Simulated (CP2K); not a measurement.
# MNDO run of GeNH2F (SMILES [NH2][Ge][F])

What is the energy difference between two shapes of GeNH2F at MNDO? 

The calculation is run with CP2K 2026.2.

2 further runs of the same task are left out: 2 set aside as unsound or not needed.

### Step 1. Starting point

GeNH2F has 5 atoms, charge 0, and is taken as a singlet. SMILES: `[NH2][Ge][F]`. The shape is that of a PBE0-D4/def2-TZVP optimisation. This is one conformer, not always the lowest.

Bond lengths: N1–Ge2 1.811 Å, Ge2–F3 1.768 Å, N1–H4 1.008 Å, N1–H5 1.010 Å. Angles: N1–Ge2–F3 94.5°, Ge2–N1–H4 124.0°, Ge2–N1–H5 122.7°, H4–N1–H5 113.3°.

### Step 2. A single-point energy at MNDO

File molecule.xyz:

```xyz
5

N     -0.477700     0.347600    -0.204700
Ge     0.434100    -0.305200     1.217200
F      1.598300    -1.203900     0.235500
H     -1.280100     0.952600    -0.130600
H     -0.224500     0.135300    -1.158700
```

File run.inp:

```
&GLOBAL
   PROJECT run
   RUN_TYPE ENERGY
   PRINT_LEVEL MEDIUM
&END GLOBAL

&FORCE_EVAL
   METHOD QUICKSTEP
   &DFT
      &QS
         METHOD MNDO
         EPS_DEFAULT 1.0E-10
         &SE
            &COULOMB
               CUTOFF [angstrom] 50
               RC_RANGE [angstrom] 0
            &END COULOMB
            &EXCHANGE
               CUTOFF [angstrom] 50
               RC_RANGE [angstrom] 0
            &END EXCHANGE
         &END SE
      &END QS
      &POISSON
         PERIODIC NONE
         POISSON_SOLVER ANALYTIC
      &END POISSON
      &SCF
         SCF_GUESS ATOMIC
         EPS_SCF 1.0E-06
         MAX_SCF 100
         ADDED_MOS 4
         &DIAGONALIZATION
            ALGORITHM STANDARD
         &END DIAGONALIZATION
         &MIXING
            METHOD DIRECT_P_MIXING
            ALPHA 0.4
         &END MIXING
      &END SCF
      ! extra output
      &PRINT
         &MOMENTS
            PERIODIC F
            REFERENCE COM
            MAX_MOMENT 1
         &END MOMENTS
         &MO ON
            ENERGIES T
            OCCUPATION_NUMBERS T
            NDIGITS 6
            &EACH
               QS_SCF 0
            &END EACH
            ADD_LAST NUMERIC
         &END MO
         &HIRSHFELD OFF
         &END HIRSHFELD
      &END PRINT
   &END DFT
   &SUBSYS
      &CELL
         ABC 18.9 18.2 18.4
         PERIODIC NONE
      &END CELL
      &TOPOLOGY
         COORD_FILE_NAME molecule.xyz
         COORD_FILE_FORMAT XYZ
         &CENTER_COORDINATES
         &END CENTER_COORDINATES
      &END TOPOLOGY
   &END SUBSYS
&END FORCE_EVAL
```

Run with:

```sh
$ OMP_NUM_THREADS=1 cp2k.psmp run.inp > run.out
```

Output:

```text
CP2K| version string:                                       CP2K version 2026.2
[...]
 GLOBAL| Method name                                                        CP2K
[...]
 GLOBAL| Run type                                                         ENERGY
[...]
                             - Atoms:                                          5
[...]
                             - Spherical basis functions:                     14
[...]
 Number of electrons:                                                         18
[...]
     1 P_Mix/Diag. 0.40E+00    0.0     0.82465738       -25.8620246683 -2.59E+01
[...]
    15 DIIS/Diag.  0.25E-06    0.0     0.00000014       -29.2508986541 -4.38E-12
  *** SCF run converged in    15 steps ***
  Core-core repulsion energy [eV]:                            732.72775751341010
  Core Hamiltonian energy [eV]:                             -1364.09761517274706
  Two-electron integral energy [eV]:                         -329.17514753245496
  Electronic energy [eV]:                                   -1528.68518893897431
  Total energy [eV]:                                         -795.95743142556432
  Atomic reference energy [eV]:                               793.43056903706815
  Heat of formation [kcal/mol]:                               -58.27083559132913
[...]
 SE_DIPOLE| Moment [Debye]          1.48792319      -1.14417630      -1.05573619
 SE_DIPOLE| Derivative [a.u.]       0.00000000       0.00000000       0.00000000
 ENERGY| Total FORCE_EVAL ( QS ) energy [hartree]            -29.250898654086157
[...]
```

It took 0.89 s on 1 thread of Intel Xeon 6975P-C (Granite Rapids), shared host; peak memory 0.19 GiB.

### Step 3. The distorted shape

File molecule.xyz:

```xyz
5

N     -0.502588     0.323759    -0.275467
Ge     0.495767    -0.386503     1.259201
F      1.661795    -1.233040     0.242438
H     -1.332920     0.934941    -0.111605
H     -0.305938     0.127110    -1.139241
```

File molecule.inp:

```
&GLOBAL
   PROJECT_NAME molecule
   RUN_TYPE ENERGY
   PRINT_LEVEL MEDIUM
&END GLOBAL

&FORCE_EVAL
   METHOD QS
   &DFT
      CHARGE 0
      MULTIPLICITY 1
      &QS
         METHOD MNDO
         EPS_DEFAULT 1.0E-10
         &SE
            &COULOMB
               CUTOFF [angstrom] 50
               RC_RANGE [angstrom] 0
            &END COULOMB
            &EXCHANGE
               CUTOFF [angstrom] 50
               RC_RANGE [angstrom] 0
            &END EXCHANGE
         &END SE
      &END QS
      &POISSON
         PERIODIC NONE
         POISSON_SOLVER ANALYTIC
      &END POISSON
      &SCF
         SCF_GUESS ATOMIC
         EPS_SCF 1.0E-06
         MAX_SCF 100
         ADDED_MOS 4
         &DIAGONALIZATION
            ALGORITHM STANDARD
         &END DIAGONALIZATION
         &MIXING
            METHOD DIRECT_P_MIXING
            ALPHA 0.4
         &END MIXING
      &END SCF
      &PRINT
         &MOMENTS
            PERIODIC F
            REFERENCE COM
            MAX_MOMENT 1
         &END MOMENTS
         &MO ON
            ENERGIES T
            OCCUPATION_NUMBERS T
            NDIGITS 6
            &EACH
               QS_SCF 0
            &END EACH
            ADD_LAST NUMERIC
         &END MO
         &HIRSHFELD OFF
         &END HIRSHFELD
      &END PRINT
   &END DFT
   &SUBSYS
      &CELL
         ABC [angstrom] 19 18.2 18.4
         PERIODIC NONE
      &END CELL
      &TOPOLOGY
         COORD_FILE_NAME molecule.xyz
         COORD_FILE_FORMAT XYZ
         &CENTER_COORDINATES
         &END CENTER_COORDINATES
      &END TOPOLOGY
   &END SUBSYS
&END FORCE_EVAL
```

Run with:

```sh
$ OMP_NUM_THREADS=1 cp2k.psmp -i molecule.inp -o molecule.out
```

Output:

```text
CP2K| version string:                                       CP2K version 2026.2
[...]
 GLOBAL| Method name                                                        CP2K
[...]
 GLOBAL| Run type                                                         ENERGY
[...]
                             - Atoms:                                          5
[...]
                             - Spherical basis functions:                     14
[...]
 Number of electrons:                                                         18
[...]
     1 P_Mix/Diag. 0.40E+00    0.0     0.84201337       -25.8571335862 -2.59E+01
[...]
    16 DIIS/Diag.  0.68E-07    0.0     0.00000012       -29.2321559419 -1.09E-12
  *** SCF run converged in    16 steps ***
  Core-core repulsion energy [eV]:                            719.35291468954131
  Core Hamiltonian energy [eV]:                             -1363.74299853258935
  Two-electron integral energy [eV]:                         -302.11466489380825
  Electronic energy [eV]:                                   -1514.80033097949354
  Total energy [eV]:                                         -795.44741628995223
  Atomic reference energy [eV]:                               793.43056903706815
  Heat of formation [kcal/mol]:                               -46.50960622971404
[...]
 SE_DIPOLE| Moment [Debye]          1.12355023      -0.74703956      -1.85256867
 SE_DIPOLE| Derivative [a.u.]       0.00000000       0.00000000       0.00000000
 ENERGY| Total FORCE_EVAL ( QS ) energy [hartree]            -29.232155941907290
[...]
```

It took 0.93 s on 1 thread of Intel Xeon 6975P-C (Granite Rapids), shared host; peak memory 0.19 GiB.

### Step 4. What came out

Level: MNDO.

| quantity | value |
| --- | --- |
| first shape: total energy | -29.25090 Eh |
| first shape: dipole moment | 2.15 D |
| first shape: HOMO energy | -8.31 eV |
| first shape: LUMO energy | 0.81 eV |
| first shape: HOMO–LUMO gap | 9.12 eV |
| first shape: heat of formation | -58.3 kcal/mol |
| distorted shape: total energy | -29.23216 Eh |
| distorted shape: dipole moment | 2.29 D |
| distorted shape: HOMO energy | -8.53 eV |
| distorted shape: LUMO energy | 0.49 eV |
| distorted shape: HOMO–LUMO gap | 9.03 eV |
| distorted shape: heat of formation | -46.5 kcal/mol |
| energy change with the atoms displaced | 0.510 eV |

With the atoms displaced the energy rises by 0.51 eV (49.2 kJ/mol). The first shape isn't relaxed at this level, so the change isn't measured from a minimum.
